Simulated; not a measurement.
# Zr3Si2: a trial structure relaxed

Where does this trial cell of Zr3Si2 go when cell and atoms are let free?

Method: DFT PBE, scalar-relativistic, plane waves, PAW.

### 1 Starting point

It takes space group P6/mmm (No. 191, hexagonal). The conventional cell has a = 4.441 Å, b = 4.441 Å, c = 5.544 Å, α = 90.00°, β = 90.00°, γ = 120.00°. Zr (site symmetry mmm) has 4 Zr at 2.22 Å and 4 Si at 2.48 Å as nearest neighbours. Si (site symmetry 6mm) has 1 Si at 2.19 Å and 6 Zr at 2.48 Å as nearest neighbours.

Structure file:

```cif
data_structure
_symmetry_space_group_name_H-M 'P6/mmm'
_symmetry_Int_Tables_number 191
_cell_length_a 4.4408
_cell_length_b 4.4408
_cell_length_c 5.5443
_cell_angle_alpha 90.000
_cell_angle_beta 90.000
_cell_angle_gamma 120.000
_cell_volume 94.69
loop_
_atom_site_label
_atom_site_type_symbol
_atom_site_symmetry_multiplicity
_atom_site_Wyckoff_symbol
_atom_site_fract_x
_atom_site_fract_y
_atom_site_fract_z
_atom_site_occupancy
Zr1 Zr 3 f 0.50000 0.00000 0.00000 1
Si1 Si 2 e 0.00000 0.00000 0.80278 1
```

The cell is invented: random cell by space group and Wyckoff sites (P6/mmm, No. 191). The dimensions are guesses.

### 2 A first look at the guess

The input, input.yaml:

```yaml
crystal:
  lattice:
    - [4.44084885, 0.0, 0.0]
    - [-2.22042443, 3.84588792, 0.0]
    - [0.0, 0.0, 5.54429713]
  atoms:
    - { symbol: Zr, position: [0.5, 0.0, 0.0] }
    - { symbol: Zr, position: [0.0, 0.5, 0.0] }
    - { symbol: Zr, position: [0.5, 0.5, 0.0] }
    - { symbol: Si, position: [0.0, 0.0, 0.8027772] }
    - { symbol: Si, position: [0.0, 0.0, 0.1972228] }
basis:
  ecutwfc: 420
kpoints:
  mp_grid: { grid: [6, 6, 4] }
hamiltonian:
  xc: pbe
scf:
  occupations: { method: gaussian, width: 0.1 }
  lower_state_search: "off"
output:
  forces: true
  stress: true
  eigenvalues: true
```

Started as:

```sh
$ dft run input.yaml --threads 1 --pin off --max-ram 2560MiB --backend cpu --events-out ev --progress --plain --runs-dir out
```

The program printed, cut to the lines that bear on the results:

```text
[...]
SCF converged after 7 iterations
Free energy (F): -13807.080201 eV
[...]
E sigma→0 (E₀):  -13807.074494 eV
Entropy (-TS):   -0.011414 eV (-2.283 meV/atom)
Fermi energy:    12.123598 eV
[...]
--- Forces (eV/Å), atoms counted from 1 ---
  atom   1  Zr    -0.00000000     0.00000000     0.00000000
  atom   2  Zr     0.00000000     0.00000000     0.00000000
  atom   3  Zr     0.00000000     0.00000000     0.00000000
  atom   4  Si     0.00000000     0.00000000    -7.49229540
  atom   5  Si    -0.00000000     0.00000000     7.49229540
[...]
--- Stress (GPa, compression-positive) ---
      121.709241       0.000000       0.000000
        0.000000     121.709241       0.000000
        0.000000       0.000000      27.167799
  P = ⅓ Tr σ = 90.1954 GPa (901.954 kbar)
--- Band table (eV; the first three rows and the last of 21) ---
  k-point 0: bands = ["-37.5718", "-34.8740", "-34.8740", "-20.0677", "-16.9026", "-16.9026", "-15.0155", "-12.9735", "-12.9735", "-11.2421", "-10.2883", "-10.2883", "0.0442", "6.9776", "7.5218", "7.6736", "8.3083", "8.3083", "8.4781", "9.3235", "9.3235", "12.3567", "12.3567", "13.8944", [...]
[...]
```

Wall time 15 s (1 thread of Intel Xeon at 2.50GHz (Skylake/Cascade Lake), shared host); peak memory 0.38 GiB.

Read-out: pressure 90.2 GPa, largest force 7.49 eV/Å, gap on this mesh none (metal). A cheap, loose relaxation comes first.

### 3 A loose first relaxation

Edit input.yaml of step 2 so:

```diff
@@ -24 +24,6 @@
   eigenvalues: true
+relax:
+  adjacent_minimum: "off"
+  f_tol: 0.04
+  max_steps: 70
+  cell: { stress_tol: 0.4 }
```

Started as:

```sh
$ dft run input.yaml --threads 1 --pin off --max-ram 2560MiB --backend cpu --events-out ev --progress --plain --runs-dir out
```

The program printed:

```text
Warning: RAYON_NUM_THREADS=1 ignored (pool sized by the plan → 1); use --threads N
Engine: dft, x86_64-unknown-linux-gnu
Pseudopotentials: kind: paw
Pseudopotential: Zr, paw, valence charge 12, recommended cutoff 420 eV (normal), Zr.paw
Pseudopotential: Si, paw, valence charge 4, recommended cutoff 420 eV (normal), Si.paw
Functional definition: PBE
  parameter kappa = 0.804
  parameter beta = 0.06672455060314922
  exchange = pbe_x(kappa = kappa, mu = beta*pi^2/3)
  correlation = pbe_c(beta = beta)
Crystal: 5 atoms, lattice volume = 94.691 Å³
Basis set: ecut = 420 eV, 1849 PW (Γ), exchange–correlation on 60×60×80 points (8 copies of the dense FFT grid, shifted against one another)
Bands: 27, of which v1, the nominal top of the filled ones, is band 22 counted from 1 (21 counted from 0)
Symmetry: 24 space group operations
Space group: P6/mmm (ITA 191), of the structure as read, at distance tolerance 4.6e-5 Å
k-points: 21 of 144
Non-local potential: Zr, projectors of the file, l = 0: 3, l = 1: 2, l = 2: 2, l = 3: 2
Non-local potential: Si, projectors of the file, l = 0: 2, l = 1: 2, l = 2: 2
PAW form: soft (Blöchl's): semilocal exchange-correlation on the pseudo side does not see the compensation charge
PAW one-centre angular grid: Zr, 590 points (default); XC on 64 Gauss nodes
PAW one-centre angular grid: Si, 110 points (default); XC on 64 Gauss nodes
Initial density: superposition of atomic densities (neutral atoms: chi_scale 0, normalization atom), corrected by the library's trained network
Initial wavefunctions: pseudopotential atomic-orbital guess
Functional: x = pbe(κ = 0.804, μ = 0.2195149727645171), c = pbe(β = 0.06672455060314922)
SCF iter   1: F=—  HF=-13807.101939 eV  |F-HF|=—  |Δ(HF+E_count)|=         —  Δρ=1.62e-2  dr2=1.97e-1  ethr=1.77e-3  ⟨swp⟩=7.9  Hψ=3053  notcnv=0
preconditioner: auto → LDOS  [metal: Δε(μ)=0.096 eV  Ē_g=5.715 eV  σ=0.100 eV  W_gap=0.46  n_scr=22 (ndim 8)  ℏωp=17.1 eV  f_vac=0.098  D(μ)=1.37/eV (n_scr^D=2)  β→1.0]
SCF iter   2: F=—  HF=-13807.087319 eV  |F-HF|=—  |Δ(HF+E_count)|=   1.46e-2  Δρ=4.73e-3  dr2=3.26e-2  ethr=4.49e-4  ⟨swp⟩=2.2  Hψ=1242  notcnv=0  defer=11
SCF iter   3: F=—  HF=-13807.080300 eV  |F-HF|=—  |Δ(HF+E_count)|=   7.02e-3  Δρ=1.18e-3  dr2=2.03e-3  ethr=7.41e-5  ⟨swp⟩=2.9  Hψ=1168  notcnv=0  defer=11
SCF iter   4: F=—  HF=-13807.080185 eV  |F-HF|=—  |Δ(HF+E_count)|=   1.15e-4  Δρ=2.93e-4  dr2=8.13e-5  ethr=4.62e-6  ⟨swp⟩=2.4  Hψ=864  notcnv=0  defer=11
SCF iter   5: F=—  HF=-13807.080196 eV  |F-HF|=—  |Δ(HF+E_count)|=   1.10e-5  Δρ=7.48e-5  dr2=4.23e-6  ethr=1.85e-7  ⟨swp⟩=2.5  Hψ=1074  notcnv=0  defer=11
SCF iter   6: F=—  HF=-13807.080201 eV  |F-HF|=—  |Δ(HF+E_count)|=   4.75e-6  Δρ=1.34e-5  dr2=1.16e-7  ethr=9.61e-9  ⟨swp⟩=2.9  Hψ=1115  notcnv=0  defer=11
SCF iter   7: F=-13807.080201 eV  HF=-13807.080201 eV  |F-HF|=3.06e-9  |Δ(HF+E_count)|=   2.07e-7  Δρ=2.29e-6  dr2=4.11e-9  ethr=2.27e-10  ⟨swp⟩=10.3  Hψ=2780  notcnv=0
SCF 1 converged in 7 iterations: F = -13807.080201 eV  dr2 = 4.11e-9
relax step   1: F+E_penalty+E_count = -13807.08020091 eV  Δ(F+E_penalty+E_count) = +0.000e0 eV  max|allowed force component| = 7.492e0 eV/Å  Δτ_max = 0.0000 Å  P = +90.195 GPa  Ω = 94.691 Å³  (7 SCF iters, dr2 threshold 1.00e-7 eV, accepted)
Crystal: 5 atoms, lattice volume = 104.794 Å³
Basis set: ecut = 420 eV, 2065 PW (Γ), exchange–correlation on 60×60×80 points (8 copies of the dense FFT grid, shifted against one another)
Initial density: handed on by an earlier stage of this run
Initial wavefunctions: those handed on with the density
SCF iter   1: F=—  HF=-13813.913275 eV  |F-HF|=—  |Δ(HF+E_count)|=         —  Δρ=1.88e-2  dr2=1.79e0  ethr=3.10e-3  ⟨swp⟩=7.1  Hψ=2582  notcnv=0
preconditioner: auto → LDOS  [metal: Δε(μ)=0.128 eV  Ē_g=5.233 eV  σ=0.100 eV  W_gap=0.48  n_scr=22 (ndim 8)  ℏωp=16.2 eV  f_vac=0.106  D(μ)=2.17/eV (n_scr^D=20)  β→1.0]
SCF iter   2: F=—  HF=-13813.611982 eV  |F-HF|=—  |Δ(HF+E_count)|=   3.01e-1  Δρ=1.57e-2  dr2=6.81e-1  ethr=3.10e-3  ⟨swp⟩=3.0  Hψ=1113  notcnv=0  defer=8
SCF iter   3: F=—  HF=-13813.471120 eV  |F-HF|=—  |Δ(HF+E_count)|=   1.41e-1  Δρ=1.80e-3  dr2=1.05e-2  ethr=1.55e-3  ⟨swp⟩=2.7  Hψ=994  notcnv=0  defer=9
SCF iter   4: F=—  HF=-13813.468721 eV  |F-HF|=—  |Δ(HF+E_count)|=   2.40e-3  Δρ=3.38e-4  dr2=7.14e-5  ethr=2.39e-5  ⟨swp⟩=2.1  Hψ=892  notcnv=0  defer=8
SCF iter   5: F=—  HF=-13813.468741 eV  |F-HF|=—  |Δ(HF+E_count)|=   2.06e-5  Δρ=6.29e-5  dr2=3.57e-6  ethr=1.62e-7  ⟨swp⟩=2.7  Hψ=1056  notcnv=0  defer=8
SCF iter   6: F=-13813.468744 eV  HF=-13813.468744 eV  |F-HF|=1.21e-7  |Δ(HF+E_count)|=   2.63e-6  Δρ=1.02e-5  dr2=6.83e-8  ethr=1.14e-9  ⟨swp⟩=10.6  Hψ=3165  notcnv=0
SCF 2 converged in 6 iterations: F = -13813.468744 eV  dr2 = 6.83e-8
relax step   2: F+E_penalty+E_count = -13813.46874414 eV  Δ(F+E_penalty+E_count) = -6.389e0 eV  max|allowed force component| = 4.016e0 eV/Å  Δτ_max = 0.0595 Å  P = +52.227 GPa  Ω = 104.794 Å³  energy of the carried Pulay correction = -5.740e-3 eV  (6 SCF iters, dr2 threshold 5.00e-7 eV, accepted)
Crystal: 5 atoms, lattice volume = 115.004 Å³
Basis set: ecut = 420 eV, 2281 PW (Γ), exchange–correlation on 60×60×80 points (8 copies of the dense FFT grid, shifted against one another)
iter 1 solved again at ethr=2.78e-3 eV; its pass at ethr=3.10e-3 eV (dr2=1.22e0 eV) is discarded
SCF iter   1: F=—  HF=-13817.525444 eV  |F-HF|=—  |Δ(HF+E_count)|=         —  Δρ=1.50e-2  dr2=1.24e0  ethr=2.78e-3  ⟨swp⟩=1.0  Hψ=3306  notcnv=0
preconditioner: auto → LDOS  [metal: Δε(μ)=0.091 eV  Ē_g=4.831 eV  σ=0.100 eV  W_gap=0.48  n_scr=22 (ndim 8)  ℏωp=15.5 eV  f_vac=0.102  D(μ)=1.44/eV (n_scr^D=8)  β→1.0]
SCF iter   2: F=—  HF=-13817.535581 eV  |F-HF|=—  |Δ(HF+E_count)|=   1.01e-2  Δρ=1.71e-2  dr2=1.34e0  ethr=2.78e-3  ⟨swp⟩=3.4  Hψ=1142  notcnv=0  defer=2
SCF iter   3: F=—  HF=-13817.237736 eV  |F-HF|=—  |Δ(HF+E_count)|=   2.98e-1  Δρ=2.01e-3  dr2=8.39e-3  ethr=2.78e-3  ⟨swp⟩=2.3  Hψ=940  notcnv=0  defer=5
SCF iter   4: F=—  HF=-13817.236603 eV  |F-HF|=—  |Δ(HF+E_count)|=   1.13e-3  Δρ=6.96e-4  dr2=1.10e-3  ethr=1.91e-5  ⟨swp⟩=2.9  Hψ=925  notcnv=0  defer=7
SCF iter   5: F=—  HF=-13817.236303 eV  |F-HF|=—  |Δ(HF+E_count)|=   3.00e-4  Δρ=1.89e-4  dr2=4.46e-5  ethr=2.50e-6  ⟨swp⟩=2.0  Hψ=788  notcnv=0  defer=7
SCF iter   6: F=—  HF=-13817.236251 eV  |F-HF|=—  |Δ(HF+E_count)|=   5.19e-5  Δρ=4.41e-5  dr2=2.83e-6  ethr=1.01e-7  ⟨swp⟩=2.6  Hψ=1131  notcnv=0  defer=7
SCF iter   7: F=-13817.236251 eV  HF=-13817.236251 eV  |F-HF|=1.32e-7  |Δ(HF+E_count)|=   4.17e-7  Δρ=1.20e-5  dr2=2.41e-7  ethr=1.14e-9  ⟨swp⟩=9.2  Hψ=2876  notcnv=0
SCF 3 converged in 7 iterations: F = -13817.236251 eV  dr2 = 2.41e-7
relax step   3: F+E_penalty+E_count = -13817.23625066 eV  Δ(F+E_penalty+E_count) = -3.768e0 eV  max|allowed force component| = 1.841e0 eV/Å  Δτ_max = 0.0530 Å  P = +28.177 GPa  Ω = 115.004 Å³  energy of the carried Pulay correction = -1.098e-2 eV  (7 SCF iters, dr2 threshold 5.00e-7 eV, accepted)
[... from here on, the SCF cycles and remarks between the steps are left out ...]
relax step   4: F+E_penalty+E_count = -13819.28463465 eV  Δ(F+E_penalty+E_count) = -2.048e0 eV  max|allowed force component| = 6.401e-1 eV/Å  Δτ_max = 0.0394 Å  P = +13.310 GPa  Ω = 124.636 Å³  energy of the carried Pulay correction = -1.549e-2 eV  (6 SCF iters, dr2 threshold 5.00e-7 eV, accepted)
relax step   5: F+E_penalty+E_count = -13820.34145852 eV  Δ(F+E_penalty+E_count) = -1.057e0 eV  max|allowed force component| = 2.666e-1 eV/Å  Δτ_max = 0.0550 Å  P = +4.076 GPa  Ω = 129.651 Å³  energy of the carried Pulay correction = -1.768e-2 eV  (6 SCF iters, dr2 threshold 5.00e-7 eV, accepted)
relax step   6: F+E_penalty+E_count = -13820.66351094 eV  Δ(F+E_penalty+E_count) = -3.221e-1 eV  max|allowed force component| = 6.892e-2 eV/Å  Δτ_max = 0.0534 Å  P = +0.701 GPa  Ω = 128.787 Å³  energy of the carried Pulay correction = -1.731e-2 eV  (7 SCF iters, dr2 threshold 5.00e-7 eV, accepted)
relax step   7: F+E_penalty+E_count = -13820.72002422 eV  Δ(F+E_penalty+E_count) = -5.651e-2 eV  max|allowed force component| = 4.793e-1 eV/Å  Δτ_max = 0.0429 Å  P = -0.115 GPa  Ω = 125.105 Å³  energy of the carried Pulay correction = -1.570e-2 eV  (6 SCF iters, dr2 threshold 5.00e-7 eV, accepted)
relax step   8: F+E_penalty+E_count = -13820.73037154 eV  Δ(F+E_penalty+E_count) = -1.035e-2 eV  max|allowed force component| = 1.954e-1 eV/Å  Δτ_max = 0.0325 Å  P = +0.077 GPa  Ω = 125.638 Å³  energy of the carried Pulay correction = -1.593e-2 eV  (5 SCF iters, dr2 threshold 5.00e-7 eV, accepted)
relax step   9: F+E_penalty+E_count = -13820.73238434 eV  Δ(F+E_penalty+E_count) = -2.013e-3 eV  max|allowed force component| = 9.879e-3 eV/Å  Δτ_max = 0.0081 Å  P = -0.011 GPa  Ω = 125.923 Å³  energy of the carried Pulay correction = -1.606e-2 eV  (4 SCF iters, dr2 threshold 5.00e-7 eV, accepted)
relax step  10: F+E_penalty+E_count = -13820.81231760 eV  Δ(F+E_penalty+E_count) = -7.993e-2 eV  max|allowed force component| = 1.060e-2 eV/Å  Δτ_max = 0.0000 Å  P = +0.624 GPa  Ω = 125.923 Å³  stress off target by 9.04e-1 GPa  SCF on the basis re-selected at this cell (its energy is not comparable with the rows above)  (6 SCF iters)
relax step  11: F+E_penalty+E_count = -13820.81440478 eV  Δ(F+E_penalty+E_count) = -2.087e-3 eV  max|allowed force component| = 2.139e-3 eV/Å  Δτ_max = 0.0007 Å  P = -0.256 GPa  Ω = 127.185 Å³  energy of the carried Pulay correction = -1.678e-4 eV  (5 SCF iters, dr2 threshold 5.00e-7 eV, accepted)
iter 1 solved again at ethr=1.19e-7 eV; its pass at ethr=3.10e-3 eV (dr2=5.23e-5 eV) is discarded
SCF iter   1: F=—  HF=-13820.814560 eV  |F-HF|=—  |Δ(HF+E_count)|=         —  Δρ=2.14e-5  dr2=3.65e-7  ethr=1.19e-7  ⟨swp⟩=3.7  Hψ=4333  notcnv=0
preconditioner: auto → Kerker (q_TF=auto, 2.286 Å⁻¹)  [metal: Δε(μ)=0.055 eV  Ē_g=4.106 eV  σ=0.100 eV  W_gap=0.29  n_scr=26 (ndim 8)  ℏωp=14.7 eV  f_vac=0.000  D(μ)=4.56/eV (n_scr^D=26)]
SCF iter   2: F=—  HF=-13820.814555 eV  |F-HF|=—  |Δ(HF+E_count)|=   5.23e-6  Δρ=1.33e-5  dr2=2.10e-7  ethr=8.30e-10  ⟨swp⟩=2.0  Hψ=758  notcnv=0
SCF iter   3: F=—  HF=-13820.814556 eV  |F-HF|=—  |Δ(HF+E_count)|=   9.98e-7  Δρ=3.59e-6  dr2=2.63e-8  ethr=4.78e-10  ⟨swp⟩=2.0  Hψ=754  notcnv=0
SCF iter   4: F=—  HF=-13820.814556 eV  |F-HF|=—  |Δ(HF+E_count)|=   8.73e-8  Δρ=1.27e-6  dr2=4.87e-9  ethr=5.97e-11  ⟨swp⟩=2.0  Hψ=710  notcnv=0
SCF iter   5: F=-13820.814556 eV  HF=-13820.814556 eV  |F-HF|=4.31e-10  |Δ(HF+E_count)|=   1.81e-9  Δρ=3.10e-7  dr2=8.73e-11  ethr=7.27e-12  ⟨swp⟩=5.5  Hψ=2034  notcnv=0
SCF 12 converged in 5 iterations: F = -13820.814556 eV  dr2 = 8.73e-11
relax step  12: F+E_penalty+E_count = -13820.81455617 eV  Δ(F+E_penalty+E_count) = -1.514e-4 eV  max|allowed force component| = 2.099e-3 eV/Å  Δτ_max = 0.0000 Å  P = -0.257 GPa  Ω = 127.185 Å³  stress off target by 3.09e-1 GPa  SCF on the basis re-selected at this cell (its energy is not comparable with the rows above)  (5 SCF iters)
basis re-selected at this cell: Δ(F+E_penalty+E_count) = -1.514e-4 eV, ΔP = -0.001 GPa vs the last step (what re-selecting the basis moved, of the pressure what is left beyond the Pulay correction that the steps carried, after the strain that the cell walked since its last selection, with what the two solves' SCF thresholds leave and, on support functions, any second-order correction that the steps lacked; it is no measure of the basis error at this ecutwfc). This SCF's stress stands 3.09e-1 GPa from its target on what of the cell is left free (relax.cell.stress_tol is 4.00e-1 GPa) and its largest allowed force component is 2.10e-3 eV/Å (relax.f_tol is 4.00e-2 eV/Å): within both
SCF converged after 5 iterations
Free energy (F): -13820.814556 eV
Harris-Foulkes:  -13820.814556 eV  (|F-HF|=4.31e-10)
Internal energy: -13820.791731 eV  (E = F + TS)
E sigma→0 (E₀):  -13820.803144 eV
Entropy (-TS):   -0.022825 eV (-4.565 meV/atom)
Fermi energy:    8.947901 eV
--- Per-component energies (eV) ---
  E_band       = -430.909549
  E_kinetic    = 1083.870143
  E_local      = -3149.556204  (includes V_loc(G=0)·N_el)
  E_nonlocal   = 296.608410
  E_hartree    = 1125.846617
  E_xc         = -594.723110
  E_vxc        = -665.628918  (∫ρ·V_xc dr)
  E_paw        = -9888.993715  (= ΣΔE_a)
  E_vpaw       = -247.896653  (= ΣTr[D̂ρ^β])
  E_aug_tail   = 0.000089  (compensation charges beyond the density's cutoff)
  E_ewald      = -2693.843961
  E_smearing   = -0.022825  (= −TS)
  E_closure    = 0.000000  (closes the sum)
  Σ components = -13820.814556   (vs F -13820.814556, Δ=0.00e0)
--- Forces (eV/Å), atoms counted from 1 ---
  atom   1  Zr    -0.00000000     0.00000000     0.00000000
  atom   2  Zr     0.00000000     0.00000000     0.00000000
  atom   3  Zr     0.00000000     0.00000000     0.00000000
  atom   4  Si     0.00000000    -0.00000000    -0.00209868
  atom   5  Si     0.00000000    -0.00000000     0.00209868
  max |Σ_I F_I| component: 2.31e-18 eV/Å
--- Stress (GPa, compression-positive) ---
       -0.309499       0.000000       0.000000
        0.000000      -0.309499       0.000000
        0.000000       0.000000      -0.151119
  P = ⅓ Tr σ = -0.2567 GPa (-2.567 kbar)
--- Band table (eV; the first three rows and the last of 21) ---
  k-point 0: bands = ["-39.7148", "-39.3465", "-39.3465", "-18.9353", "-18.1252", "-18.1252", "-17.8820", "-17.5414", "-17.5414", "-16.9248", "-16.6132", "-16.6132", "-0.8562", "4.7406", "5.6877", "5.7758", "7.1218", "7.1218", "7.3862", "7.3862", "7.4349", "7.7391", "7.7391", "8.4885", "10.6635", "10.6635", "12.3060"]
  k-point 1: bands = ["-39.7147", "-39.3464", "-39.3464", "-18.9349", "-18.1249", "-18.1249", "-17.8855", "-17.5434", "-17.5434", "-16.9247", "-16.6131", "-16.6131", "-0.5165", "2.8501", "5.6586", "6.8390", "6.8390", "7.2299", "7.4249", "7.4249", "7.9677", "8.0490", "8.0490", "9.2121", "11.1348", "11.1348", "12.2964"]
  k-point 2: bands = ["-39.7147", "-39.3464", "-39.3464", "-18.9346", "-18.1246", "-18.1246", "-17.8889", "-17.5453", "-17.5453", "-16.9246", "-16.6130", "-16.6130", "0.0813", "1.5657", "5.7276", "6.6551", "6.6551", "7.0514", "7.4619", "7.4619", "8.2675", "8.2675", "9.3421", "10.1143", "12.0457", "12.0457", "12.4356"]
  k-point 20: bands = ["-39.5343", "-39.5343", "-39.3473", "-18.0927", "-18.0927", "-17.8768", "-17.7194", "-17.7194", "-17.5469", "-17.2856", "-17.2856", "-16.9217", "0.8930", "1.4547", "5.9878", "5.9878", "7.1718", "7.1718", "8.6100", "8.6100", "8.6950", "8.6950", "8.7973", "9.3391", "10.5910", "10.5910", "11.3439"]
--- Relaxed structure (10 steps of the walk, 10 accepted, 2 SCFs on fresh bases) ---
  F+E_penalty+E_count = -13820.81455617 eV   max|allowed force component| = 2.099e-3 eV/Å   (the final SCF, on the basis selected at the relaxed cell)
  cell:  # Å, volume = 127.1851 Å³
    - [5.516729284090714, 3.5861219531503862e-9, 0.0]
    - [-2.7583646451510293, 4.777627704031036, 0.0]
    - [0.0, 0.0, 4.82550021843357]
  atoms:
    - { symbol: Zr, position: [0.49999999999999994, 0.0, 5.006148654162933e-19] }
    - { symbol: Zr, position: [0.0, 0.49999999999999994, 5.006148654162933e-19] }
    - { symbol: Zr, position: [0.5, 0.5000000000000001, 5.006148654162933e-19] }
    - { symbol: Si, position: [-1.1440632880165106e-34, -1.225598098186665e-34, 0.7526359214659122] }
    - { symbol: Si, position: [-1.1097148040716518e-34, 1.4452094213076569e-34, 0.24736407853408757] }
```

Run time: 2.1 min. Hardware: 1 thread of Intel Xeon at 2.50GHz (Skylake/Cascade Lake), shared host; peak memory 0.43 GiB.

Step by step:

| step | energy from step 1 (eV/cell) | largest force component (eV/Å) | pressure (GPa) | volume (Å³) |
| --- | --- | --- | --- | --- |
| 1 | 0.0000 | 7.4923 | 90.20 | 94.69 |
| 2 | -6.3885 | 4.0162 | 52.23 | 104.79 |
| 3 | -10.1560 | 1.8415 | 28.18 | 115.00 |
| 4 | -12.2044 | 0.6401 | 13.31 | 124.64 |
| 5 | -13.2613 | 0.2666 | 4.08 | 129.65 |
| 6 | -13.5833 | 0.0689 | 0.70 | 128.79 |
| 7 | -13.6398 | 0.4793 | -0.11 | 125.10 |
| 8 | -13.6502 | 0.1954 | 0.08 | 125.64 |
| 9 | -13.6522 | 0.0099 | -0.01 | 125.92 |
| 10 | -13.7321 | 0.0106 | 0.62 | 125.92 |
| 11 | -13.7342 | 0.0021 | -0.26 | 127.19 |
| 12 | -13.7344 | 0.0021 | -0.26 | 127.19 |

Step 1 is the start. Steps 10, 12 each repeat the geometry before them on a plane-wave basis chosen anew, so the energy can jump there without any move.

|  | before | after | change |
| --- | --- | --- | --- |
| a (Å) | 4.441 | 5.517 | +24.2 % |
| b (Å) | 4.441 | 5.517 | +24.2 % |
| c (Å) | 5.544 | 4.826 | -13.0 % |
| volume (Å³/atom) | 18.94 | 25.44 | +34.3 % |
| shortest distance (Å) | 2.187 | 2.387 | +9.2 % |
| space group (0.01 Å) | P6/mmm | P6/mmm | same |

The run keeps the 24 symmetry operations of the start, so it could not have lowered the symmetry.

### 4 Spin check on a coarse mesh

The input, input.yaml:

```yaml
crystal:
  lattice:
    - [5.5167292841, 0.0, 0.0]
    - [-2.758364642, 4.7776277058, 0.0]
    - [0.0, 0.0, 4.8255002184]
  atoms:
    - { symbol: Zr, position: [0.5, 0.0, 0.0], spin: 1.0 }
    - { symbol: Zr, position: [0.0, 0.5, 0.0], spin: 1.0 }
    - { symbol: Zr, position: [0.5, 0.5, 0.0], spin: 1.0 }
    - { symbol: Si, position: [0.0, 0.0, 0.7526359215] }
    - { symbol: Si, position: [0.0, 0.0, 0.2473640785] }
basis:
  ecutwfc: 420
kpoints:
  mp_grid: { grid: [6, 6, 4] }
hamiltonian:
  xc: pbe
scf:
  occupations: { method: gaussian, width: 0.1 }
  lower_state_search: "off"
output:
  forces: true
  stress: true
  eigenvalues: true
  populations: true
magnetization:
  spin_polarized: true
```

Started as:

```sh
$ dft run input.yaml --threads 1 --pin off --max-ram 2560MiB --backend cpu --events-out ev --progress --plain --runs-dir out
```

The program printed, cut to the lines that bear on the results:

```text
[...]
SCF converged after 15 iterations
Magnetization: 0.0000 μB (22.0000 up, 22.0000 down)
Absolute magnetization: 0.0000 μB (∫|ρ↑−ρ↓|, with the PAW one-centre terms)
Spin contamination: 0.0000 ħ² per cell (⟨S²⟩ above its minimum at these occupations)
[...]
       -0.000000      -0.309513      -0.000000
        0.000000      -0.000000      -0.151123
  P = ⅓ Tr σ = -0.2567 GPa (-2.567 kbar)
--- Band table (eV; the first three rows and the last of 42) ---
[...]
--- Löwdin populations: 5 sites ---
  site symbol       q [e]    m [muB]
     0     Zr     11.6975     0.0000
     1     Zr     11.6975     0.0000
     2     Zr     11.6975     0.0000
     3     Si      4.3342    -0.0000
     4     Si      4.3342    -0.0000
  spilling = 0.005429 (of n_electrons = 44.000000)
```

It took 42 s on 1 thread of Intel Xeon at 2.50GHz (Skylake/Cascade Lake), shared host; peak memory 0.47 GiB.

Per atom:

```tsv
atom	Löwdin electrons
Zr1	11.70
Zr2	11.70
Zr3	11.70
Si4	4.33
Si5	4.33
```

The Löwdin counts miss 0.24 of the 44 electrons, which the atomic orbitals do not span, so they are no charges.

The same cell is solved with trial moments on Zr. The largest site moment that stays is 0.00 μB and the cell's total 0.00 μB. The workflow keeps spin only above 0.25 μB on a site, so the next run goes without spin.

(Continued in part 2 of 2.)
